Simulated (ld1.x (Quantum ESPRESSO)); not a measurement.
# A PAW potential for Tb, from input to tests

Task: generate the file, and judge it by its errors in other configurations, its logarithmic derivatives, its ghosts and its cutoff.

Method: ld1.x (Quantum ESPRESSO) 7.5, PBE, scalar-relativistic.

### 1 The atom and the settings

Typed settings, in words:

* element: terbium (Tb, Z = 65)
* type: PAW
* frozen core: [Kr] 4d10
* valence charge: 19
* reference configuration: 4f9 5s2 5p6 5d0 6s2 6p0
* partial waves: 5s (bound): rcut 2.10, rcutus 2.80 bohr; 6s (bound): rcut 2.10, rcutus 2.80 bohr; 5p (bound): rcut 2.15, rcutus 2.95 bohr; 6p (bound, empty): rcut 2.15, rcutus 2.95 bohr; 5d (bound, empty): rcut 3.30, rcutus 3.80 bohr; 5d channel at 1.75 Ry: rcut 3.30, rcutus 3.80 bohr; 4f (bound): rcut 1.20, rcutus 1.35 bohr; 4f channel at 0.35 Ry: rcut 1.20, rcutus 1.35 bohr
* local potential: all-electron potential smoothed inside 2.70 bohr (lloc = -1)
* core correction: Bessel-smoothed model core, default radius (core density twice the valence density)
* augmentation charge: BESSEL, radius 0.90 bohr

The nodes and maxima of the atom's own shells, from an earlier all-electron run, set the scale for the radii.

All-electron outer shells of the reference configuration (PBE, scalar-relativistic, ld1.x):

```json
{"shell": "4p", "level (eV)": "-280.37", "outermost node (bohr)": "0.28", "outermost maximum (bohr)": "0.53"}
{"shell": "4d", "level (eV)": "-146.92", "outermost node (bohr)": "0.26", "outermost maximum (bohr)": "0.55"}
{"shell": "5s", "level (eV)": "-47.48", "outermost node (bohr)": "0.64", "outermost maximum (bohr)": "1.18"}
{"shell": "5p", "level (eV)": "-24.83", "outermost node (bohr)": "0.69", "outermost maximum (bohr)": "1.35"}
{"shell": "6s", "level (eV)": "-3.70", "outermost node (bohr)": "1.60", "outermost maximum (bohr)": "3.54"}
{"shell": "4f", "level (eV)": "-3.03", "outermost node (bohr)": "–", "outermost maximum (bohr)": "0.56"}
{"shell": "5d", "level (eV)": "-1.30", "outermost node (bohr)": "0.78", "outermost maximum (bohr)": "2.12"}
{"shell": "6p", "level (eV)": "-1.17", "outermost node (bohr)": "1.96", "outermost maximum (bohr)": "4.83"}
```

### 2 The generation run

The input, Tb.in:

```
 &input
   title='Tb', zed=65., rel=1, dft='PBE', iswitch=3,
   config='[Xe] 4f9 5d0 6s2 6p0',
   nld=4, rlderiv=4.10, eminld=-5.0, emaxld=5.0, deld=0.02
 /
 &inputp
   pseudotype=3, lpaw=.true., tm=.true., lloc=-1, rcloc=2.70,
   nlcc=.true., new_core_ps=.true.,
   which_augfun='BESSEL', rmatch_augfun=0.90,
   file_pseudopw='Tb.UPF', file_wfcaegen='ae.wfc', file_wfcncgen='nc.wfc', file_beta='beta', file_chi='chi', file_wfcusgen='us.wfc'
 /
8
5S  1  0   2.00   0.00  2.10  2.80  0.0
6S  2  0   2.00   0.00  2.10  2.80  0.0
5P  2  1   6.00   0.00  2.15  2.95  0.0
6P  3  1   0.00   0.00  2.15  2.95  0.0
5D  3  2   0.00   0.00  3.30  3.80  0.0
5D  3  2   0.00   1.75  3.30  3.80  0.0
4F  4  3   9.00   0.00  1.20  1.35  0.0
4F  4  3   0.00   0.35  1.20  1.35  0.0
 &test
   configts(1)='4f9 5s2 5p6 5d0 6s2 6p0'
 /
```

The run is started by

```console
$ ld1.x < Tb.in > Tb.out
```

What the program wrote to Tb.out (without the banner and most projector matrices):

```text
     Program LD1 v.7.5
     --------------------------- All-electron run ----------------------------

     Tb
     scalar relativistic calculation

     atomic number is 65.00
     dft =PBE   lsd =0 sic =0 latt =0  beta=0.20 tr2=1.0E-14
     Exchange-correlation= PBE
                           (   1   4   3   4   0   0   0)
     mesh =1263 r(mesh) =  99.54529 a.u. xmin = -7.00 dx = 0.01250
     1 Ry =  13.60569312 eV, c = 137.03599908

     n l     nl                  e(Ry)          e(Ha)          e(eV)
     1 0     1S 1( 2.00)     -3811.8057     -1905.9029    -51862.2592
     2 0     2S 1( 2.00)      -631.8709      -315.9354     -8597.0414
     2 1     2P 1( 6.00)      -561.4285      -280.7143     -7638.6239
     3 0     3S 1( 2.00)      -140.1452       -70.0726     -1906.7726
     3 1     3P 1( 6.00)      -118.4253       -59.2126     -1611.2582
     4 0     4S 1( 2.00)       -27.7556       -13.8778      -377.6348
     4 1     4P 1( 6.00)       -20.6065       -10.3033      -280.3658
     3 2     3D 1(10.00)       -90.1443       -45.0722     -1226.4764
     5 0     5S 1( 2.00)        -3.4900        -1.7450       -47.4834
     5 1     5P 1( 6.00)        -1.8249        -0.9125       -24.8292
     4 2     4D 1(10.00)       -10.7983        -5.3992      -146.9188
     4 3     4F 1( 9.00)        -0.2226        -0.1113        -3.0293
     5 2     5D 1( 0.00)        -0.0956        -0.0478        -1.3001
     6 0     6S 1( 2.00)        -0.2723        -0.1361        -3.7045
     6 1     6P 1( 0.00)        -0.0861        -0.0431        -1.1719

     final scf error:  8.7E-15 reached in  29 iterations

     Etot =  -23417.890058 Ry,  -11708.945029 Ha, -318616.625721 eV

     Ekin =   25206.987023 Ry,   12603.493512 Ha,  342958.529993 eV
     Encl =  -57232.422066 Ry,  -28616.211033 Ha, -778686.771317 eV
     Eh   =    9119.289929 Ry,    4559.644965 Ha,  124074.260276 eV
     Exc  =    -511.744945 Ry,    -255.872472 Ha,   -6962.644673 eV

     normalization and overlap integrals

     s(1S/1S) =  1.000000  <r> =   0.0215  <r2> =    0.0006  r(max) =   0.0136
     s(2S/2S) =  1.000000  <r> =   0.0915  <r2> =    0.0099  r(max) =   0.0772
     s(2P/2P) =  1.000000  <r> =   0.0809  <r2> =    0.0080  r(max) =   0.0632
     s(3S/3S) =  1.000000  <r> =   0.2393  <r2> =    0.0655  r(max) =   0.2205
     s(3P/3P) =  1.000000  <r> =   0.2381  <r2> =    0.0657  r(max) =   0.2150
     s(4S/4S) =  1.000000  <r> =   0.5414  <r2> =    0.3309  r(max) =   0.5031
     s(4P/4P) =  1.000000  <r> =   0.5736  <r2> =    0.3743  r(max) =   0.5289
     s(3D/3D) =  1.000000  <r> =   0.2165  <r2> =    0.0551  r(max) =   0.1761
     s(5S/5S) =  1.000000  <r> =   1.3267  <r2> =    1.9829  r(max) =   1.1772
     s(5P/5P) =  1.000000  <r> =   1.5733  <r2> =    2.8232  r(max) =   1.3507
     s(4D/4D) =  1.000000  <r> =   0.6238  <r2> =    0.4517  r(max) =   0.5491
     s(4F/4F) =  1.000000  <r> =   0.9101  <r2> =    1.1651  r(max) =   0.5561
     s(5D/5D) =  1.000000  <r> =   3.4626  <r2> =   15.4701  r(max) =   2.1183
     s(6S/6S) =  1.000000  <r> =   4.1636  <r2> =   19.7612  r(max) =   3.5364
     s(6P/6P) =  1.000000  <r> =   5.9742  <r2> =   41.2636  r(max) =   4.8337

     ------------------------ End of All-electron run ------------------------

     --------------------- Generating PAW atomic setup --------------------

      Generating local potential from pseudized AE potential:
      Matching radius rcloc =   2.7000

      Local pseudo, rcloc= 2.720 Estimated cut-off energy=     3.37 Ry

      Computing core charge for nlcc:

       r > 0.79 : true rho core
      Core charge pseudized with two Bessel functions
      Integrated core pseudo-charge :  26.69
      Wfc-us  5S rcutus= 2.789  Estimated cut-off energy=     7.54 Ry
      Wfc-us  6S rcutus= 2.789  Estimated cut-off energy=    15.34 Ry
      Wfc-us  5P rcutus= 2.932  Estimated cut-off energy=    10.18 Ry
      Wfc-us  6P rcutus= 2.932  Estimated cut-off energy=    19.11 Ry
      Wfc-us  5D rcutus= 3.764  Estimated cut-off energy=     8.06 Ry
      Wfc-us  5D rcutus= 3.764  Estimated cut-off energy=     8.39 Ry
      Wfc-us  4F rcutus= 1.351  Estimated cut-off energy=    86.92 Ry
      Wfc-us  4F rcutus= 1.351  Estimated cut-off energy=    95.37 Ry

     Required augmentation: BESSEL   radius:    0.900000
     Suggested rho cutoff for augmentation: 188.60 Ry

     Estimated PAW energy = -728.466380 Ryd

     The PAW screened D coefficients
    -1.53164     1.19308     0.00000     0.00000     0.00000     0.00000
     0.00000     0.00000
     1.19308     0.88539     0.00000     0.00000     0.00000     0.00000
     0.00000     0.00000
     0.00000     0.00000    -1.27805     0.12166     0.00000     0.00000
     0.00000     0.00000
     0.00000     0.00000     0.12166    -0.15676     0.00000     0.00000
     0.00000     0.00000
     0.00000     0.00000     0.00000     0.00000    -0.11811     0.03994
     0.00000     0.00000
     0.00000     0.00000     0.00000     0.00000     0.03994     0.25383
     0.00000     0.00000
     0.00000     0.00000     0.00000     0.00000     0.00000     0.00000
    -4.54775    -2.27931
     0.00000     0.00000     0.00000     0.00000     0.00000     0.00000
    -2.27931    -1.16388

     The PAW descreened D coefficients (US)
     5.89261    -4.40171     0.00000     0.00000     0.00000     0.00000
     0.00000     0.00000
    -4.40171    -5.66583     0.00000     0.00000     0.00000     0.00000
     0.00000     0.00000
     0.00000     0.00000     8.22400    -3.50518     0.00000     0.00000
     0.00000     0.00000
     0.00000     0.00000    -3.50518    -4.50092     0.00000     0.00000
     0.00000     0.00000
     0.00000     0.00000     0.00000     0.00000     5.31385     4.65747
     0.00000     0.00000
     0.00000     0.00000     0.00000     0.00000     4.65747     2.18079
     0.00000     0.00000
     0.00000     0.00000     0.00000     0.00000     0.00000     0.00000
     3.33350     2.22070
     0.00000     0.00000     0.00000     0.00000     0.00000     0.00000
     2.22070     1.41761

     ------------------- End of pseudopotential generation -------------------

     [... the all-electron block is printed once more ...]


     Computing logarithmic derivative in   4.08321
     Computing logarithmic derivative in   4.08321
     Computing the partial wave expansion
     R is outside the sphere for l=    0 j= 0.00
     R is outside the sphere for l=    0 j= 0.00
     R is outside the sphere for l=    1 j= 0.00
     R is outside the sphere for l=    1 j= 0.00
     R is outside the sphere for l=    2 j= 0.00
     R is outside the sphere for l=    2 j= 0.00
     R is outside the sphere for l=    3 j= 0.00
     R is outside the sphere for l=    3 j= 0.00

     ---------------------- Testing the pseudopotential ----------------------

     Tb
     scalar relativistic calculation

     atomic number is 65.00   valence charge is 19.00
     dft = SLA  PW   PBX  PBC   lsd =0 sic =0 latt =0  beta=0.20 tr2=1.0E-14
     mesh =1263 r(mesh) =  99.54529 xmin = -7.00 dx = 0.01250

     n l     nl             e AE (Ry)        e PS (Ry)    De AE-PS (Ry)
     4 3     4F   1( 9.00)       -0.22265       -0.22275        0.00010
     1 0     5S   1( 2.00)       -3.48997       -3.49004        0.00007
     2 1     5P   1( 6.00)       -1.82491       -1.82497        0.00006
     3 2     5D   1( 0.00)       -0.09556       -0.09559        0.00003
     2 0     6S   1( 2.00)       -0.27228       -0.27232        0.00004
     3 1     6P   1( 0.00)       -0.08613       -0.08616        0.00003

     eps = 5.0E-15  iter = 14

     Etot =  -23417.890058 Ry,  -11708.945029 Ha, -318616.625721 eV
     Etotps =  -728.466366 Ry,    -364.233183 Ha,   -9911.289823 eV

     Ekin =     492.768112 Ry,     246.384056 Ha,    6704.451710 eV
     Encl =    -953.921752 Ry,    -476.960876 Ha,  -12978.766618 eV
     Ehrt =     244.432073 Ry,     122.216037 Ha,    3325.667776 eV
     Ecxc =    -511.744799 Ry,    -255.872399 Ha,   -6962.642691 eV
     (Ecc =    -101.687881 Ry,     -50.843940 Ha,   -1383.534101 eV)

     ---------------------- End of pseudopotential test ----------------------
```

Run time: 5.2 s. Hardware: 1 thread of Intel Xeon 6975P-C, shared host. This counts the later configuration tests of the new file too.

All-electron and pseudo partial waves u(r) = r·R(r), from the program's wave files:

```
r (bohr)   4f AE   4f PS
   0.190  0.3612  0.0066
   0.380  0.9254  0.0860
   0.570  1.0652  0.3037
   0.760  0.9736  0.5739
   0.950  0.8255  0.7179
   1.140  0.6836  0.6770
   1.330  0.5626  0.5627
   1.520  0.4633  0.4633
   1.710  0.3829  0.3829
   1.900  0.3180  0.3180
   2.090  0.2656  0.2656
   2.280  0.2233  0.2233
   2.470  0.1890  0.1890
   2.660  0.1610  0.1610
   2.850  0.1380  0.1380
   3.040  0.1190  0.1190
   3.230  0.1032  0.1032
   3.420  0.0900  0.0900
   3.610  0.0788  0.0788
   3.800  0.0693  0.0693
   3.990  0.0611  0.0611
   4.180  0.0540  0.0540
   4.370  0.0478  0.0478
   4.560  0.0425  0.0425
   4.750  0.0377  0.0377
   4.940  0.0336  0.0336
```

### 3 Configuration tests

The input, Tb.test.in:

```
 &input
   title='Tb', zed=65., rel=1, dft='PBE', iswitch=2,
   config='[Xe] 4f9 5d0 6s2 6p0'
 /
 &test
   file_pseudo='Tb.UPF', nconf=8,
   configts(1)='4f9 5s2 5p6 5d0 6s2 6p0',
   configts(2)='4f9 5s2 5p6 5d0 6s1 6p0',
   configts(3)='4f9 5s2 5p6 5d0 6s0 6p0',
   configts(4)='4f8 5s2 5p6 5d0 6s0 6p0',
   configts(5)='4f7 5s2 5p6 5d0 6s0 6p0',
   configts(6)='4f9 5s1 5p6 5d0 6s2 6p0',
   configts(7)='4f9 5s2 5p6 5d0 6s0 6p2',
   configts(8)='4f8 5s2 5p6 5d1 6s1 6p0'
 /
```

The run is started by

```console
$ ld1.x < Tb.test.in > Tb.test.out
```

Tb.test.out, the pseudopotential blocks, each with the warnings that came before it:

```text
     ---------------------- Testing the pseudopotential ----------------------

     Tb
     scalar relativistic calculation

     atomic number is 65.00   valence charge is 19.00
     dft =SLA  PW   PBX  PBC   lsd =0 sic =0 latt =0  beta=0.20 tr2=1.0E-14
     mesh =1263 r(mesh) =  99.54529 xmin = -7.00 dx = 0.01250

     n l     nl             e AE (Ry)        e PS (Ry)    De AE-PS (Ry)
     4 3     4F   1( 9.00)       -0.22265       -0.22275        0.00010
     1 0     5S   1( 2.00)       -3.48997       -3.49004        0.00007
     2 1     5P   1( 6.00)       -1.82491       -1.82497        0.00006
     3 2     5D   1( 0.00)       -0.09556       -0.09559        0.00003
     2 0     6S   1( 2.00)       -0.27228       -0.27232        0.00004
     3 1     6P   1( 0.00)       -0.08613       -0.08616        0.00003

     eps = 4.9E-15  iter = 14

     Etot =  -23417.890058 Ry,  -11708.945029 Ha, -318616.625721 eV
     Etotps =  -728.466366 Ry,    -364.233183 Ha,   -9911.289823 eV

     Ekin =     492.768112 Ry,     246.384056 Ha,    6704.451710 eV
     Encl =    -953.921752 Ry,    -476.960876 Ha,  -12978.766618 eV
     Ehrt =     244.432073 Ry,     122.216037 Ha,    3325.667776 eV
     Ecxc =    -511.744799 Ry,    -255.872399 Ha,   -6962.642691 eV
     (Ecc =    -101.687881 Ry,     -50.843940 Ha,   -1383.534101 eV)

     ---------------------- End of pseudopotential test ----------------------

     ---------------------- Testing the pseudopotential ----------------------

     Tb
     [...]
     n l     nl             e AE (Ry)        e PS (Ry)    De AE-PS (Ry)
     4 3     4F   1( 9.00)       -0.68946       -0.69668        0.00722  !
     1 0     5S   1( 2.00)       -3.96157       -3.96993        0.00836  !
     2 1     5P   1( 6.00)       -2.29533       -2.30497        0.00965  !
     3 2     5D   1( 0.00)       -0.51132       -0.51826        0.00694  !
     2 0     6S   1( 1.00)       -0.64230       -0.63822       -0.00408
     3 1     6P   1( 0.00)       -0.39677       -0.39164       -0.00512  !

     eps = 8.0E-15  iter = 25

     Etot =  -23417.437082 Ry,  -11708.718541 Ha, -318610.462666 eV
     Etotps =  -728.014985 Ry,    -364.007493 Ha,   -9905.148475 eV
     dEtot_ae =       0.452976 Ry
     dEtot_ps =       0.451381 Ry,   Delta E=       0.001595 Ry

     [...]
     ---------------------- End of pseudopotential test ----------------------

     ---------------------- Testing the pseudopotential ----------------------

     Tb
     [...]
     n l     nl             e AE (Ry)        e PS (Ry)    De AE-PS (Ry)
     4 3     4F   1( 9.00)       -1.23653       -1.24887        0.01234  !
     1 0     5S   1( 2.00)       -4.51437       -4.53075        0.01638  !
     2 1     5P   1( 6.00)       -2.84375       -2.86252        0.01877  !
     3 2     5D   1( 0.00)       -0.99868       -1.01593        0.01724  !
     2 0     6S   1( 0.00)       -1.05344       -1.04722       -0.00622  !
     3 1     6P   1( 0.00)       -0.73916       -0.72186       -0.01730  !

     eps = 1.7E-15  iter = 21

     Etot =  -23416.590081 Ry,  -11708.295041 Ha, -318598.938631 eV
     Etotps =  -727.173446 Ry,    -363.586723 Ha,   -9893.698750 eV
     dEtot_ae =       1.299977 Ry
     dEtot_ps =       1.292920 Ry,   Delta E=       0.007057 Ry

     [...]
     ---------------------- End of pseudopotential test ----------------------

     BEWARE! Errors in PS-KS equations
     Warning: n=1, l=0 expected 0 nodes, found 1
     Warning: n=2, l=0 expected 1 nodes, found 5
     Warning: n=2, l=1 expected 0 nodes, found 1
     ---------------------- Testing the pseudopotential ----------------------

     Tb
     [...]
     n l     nl             e AE (Ry)        e PS (Ry)    De AE-PS (Ry)
     4 3     4F   1( 8.00)       -2.51531       -0.14482       -2.37049  !
     1 0     5S   1( 2.00)       -5.62160       -7.19813        1.57653  !
     2 1     5P   1( 6.00)       -3.87641       -3.87641        0.00000
     3 2     5D   1( 0.00)       -1.82132       -1.82132        0.00000
     2 0     6S   1( 0.00)       -1.67715       -1.67715        0.00000
     3 1     6P   1( 0.00)       -1.27135       -1.27135        0.00000

     eps = 1.1E-16  iter = 19

     Etot =  -23414.730379 Ry,  -11707.365190 Ha, -318573.636100 eV
     Etotps =  -506.854174 Ry,    -253.427087 Ha,   -6896.102356 eV
     dEtot_ae =       3.159679 Ry
     dEtot_ps =     221.612191 Ry,   Delta E=    -218.452512 Ry

     [...]
     ---------------------- End of pseudopotential test ----------------------

     BEWARE! Errors in PS-KS equations
     ---------------------- Testing the pseudopotential ----------------------

     Tb
     [...]
     n l     nl             e AE (Ry)        e PS (Ry)    De AE-PS (Ry)
     4 3     4F   1( 7.00)       -3.99400       -0.20950       -3.78450  !
     1 0     5S   1( 2.00)       -6.84730       -7.28071        0.43341  !
     2 1     5P   1( 6.00)       -5.01723       -5.01723        0.00000
     3 2     5D   1( 0.00)       -2.76209       -2.76209        0.00000
     2 0     6S   1( 0.00)       -2.38020       -2.38020        0.00000
     3 1     6P   1( 0.00)       -1.89022       -1.89022        0.00000

     eps = 5.2E-15  iter = 20

     Etot =  -23411.487406 Ry,  -11705.743703 Ha, -318529.513200 eV
     Etotps =  -514.172244 Ry,    -257.086122 Ha,   -6995.669761 eV
     dEtot_ae =       6.402652 Ry
     dEtot_ps =     214.294122 Ry,   Delta E=    -207.891470 Ry

     [...]
     ---------------------- End of pseudopotential test ----------------------
```

5 tests gave no usable energy difference (4f8 5s2 5p6 5d0 6s0 6p0; 4f7 5s2 5p6 5d0 6s0 6p0; 4f9 5s1 5p6 5d0 6s2 6p0; 4f9 5s2 5p6 5d0 6s0 6p2; others); the test run stopped with "negative rho".

Excitation and ionisation energies from 4f9 5s2 5p6 5d0 6s2 6p0, with the error of the potential. The frozen-core shift comes from a second all-electron run, not shown, with the core orbitals held at their reference shape; it is that run's ΔE less the relaxed one.

```tsv
valence configuration	charge	ΔE all-electron (eV)	error AE − PS (meV)	frozen-core shift (meV)
4f9 5s2 5p6 5d0 6s1 6p0	+1	6.163	+22	+3.0
4f9 5s2 5p6 5d0 6s0 6p0	+2	17.687	+96	+7.9
```

### 4 Does it scatter like the atom?

Taken from the files of the generation run. The phase is arctan(r·u′/u) with u = r·R, unwrapped, with energies in Ry. A pole is an energy at which the radial function vanishes at the test radius. The pseudo phase is shifted by a multiple of π to meet the all-electron one at the reference energy. Levels narrower than the energy grid can be missing from the poles. Left out: s, where the overlap operator is not positive , so their phases aren't trusted. The last column is the largest difference on the grid between −1 and +1 Ry.

```tsv
channel	radius (bohr)	reference (Ry)	poles AE	poles PS	window around the reference with phases within 0.05 rad (Ry)	largest difference near zero (rad)
p	4.08	-0.09	-1.81, 1.16, 4.95	-1.81, 0.93, 2.87	below 0.8	0.067
d	4.08	-0.10	0.15, 2.55	0.14, 2.54	below 3.9	0.014
f	4.08	-0.22	-0.21, 1.83, 4.73	-0.21, 1.84, 4.87	below 2.9	0.000
```

Phases (rad) along the scan:

```
E (Ry)    p AE    p PS    d AE    d PS
 -5.00   1.457   1.457   1.461   1.460
 -4.48   1.450   1.450   1.454   1.454
 -3.96   1.442   1.442   1.447   1.447
 -3.44   1.431   1.431   1.438   1.437
 -2.92   1.417   1.417   1.426   1.426
 -2.40   1.397   1.396   1.410   1.410
 -1.88   1.300   1.298   1.389   1.388
 -1.36  -1.796  -1.797   1.354   1.353
 -0.84  -1.879  -1.881   1.284   1.283
 -0.32  -2.131  -2.132   0.949   0.947
  0.20  -3.859  -3.877  -1.623  -1.625
  0.72  -4.578  -4.617  -1.987  -1.993
  1.24  -4.729  -4.874  -3.783  -3.792
  1.76  -4.831  -7.391  -4.527  -4.527
  2.28  -4.995  -7.769  -4.670  -4.670
  2.80  -6.042  -7.847  -4.747  -4.750
  3.32  -7.548  -7.893  -4.824  -4.833
  3.84  -7.734  -7.934  -4.973  -5.015
  4.36  -7.805  -7.982  -6.104  -6.670
  4.88  -7.849  -8.054  -7.580  -7.624
```

### 5 Cutoff and ghost test in a Bessel basis

A separate test, outside the generator: the pseudo-atom's Hamiltonian at the reference potential is diagonalised in spherical Bessel functions j_l(qr) that vanish at 20 bohr, with q² up to the cutoff.

No cutoffs are read. The overlap operator is not positive in s (lowest eigenvalue -0.325), so the test is not defined there. The ghost test is not conclusive.

### 6 Results

| quantity | value |
| --- | --- |
| cutoffs | not determined |
| bound ghosts | not determined |
| largest test error (AE − PS) | +96 meV, for 4f9 5s2 5p6 5d0 6s0 6p0 (5 tests unsolved) |
| largest phase difference near zero energy, channels read | 0.067 rad |
| lowest eigenvalue of the overlap (Bessel basis) | -0.325 (s) |

In words: The overlap operator is not positive definite in s, so a plane-wave run would break down once the basis is large enough. By total energies transferability is fair where solved: the largest error is 96 meV on 17.7 eV, for 4f9 5s2 5p6 5d0 6s0 6p0. Freezing the core alone would shift it much less, so the error comes from the pseudisation. The test run broke off, so later configurations gave nothing; the verdict rests on few tests. No cutoffs are read. Ghosts could not be judged. Of the channels read, p scatters worst near zero energy, by up to 0.07 rad. All of this concerns the isolated atom, not yet a solid.
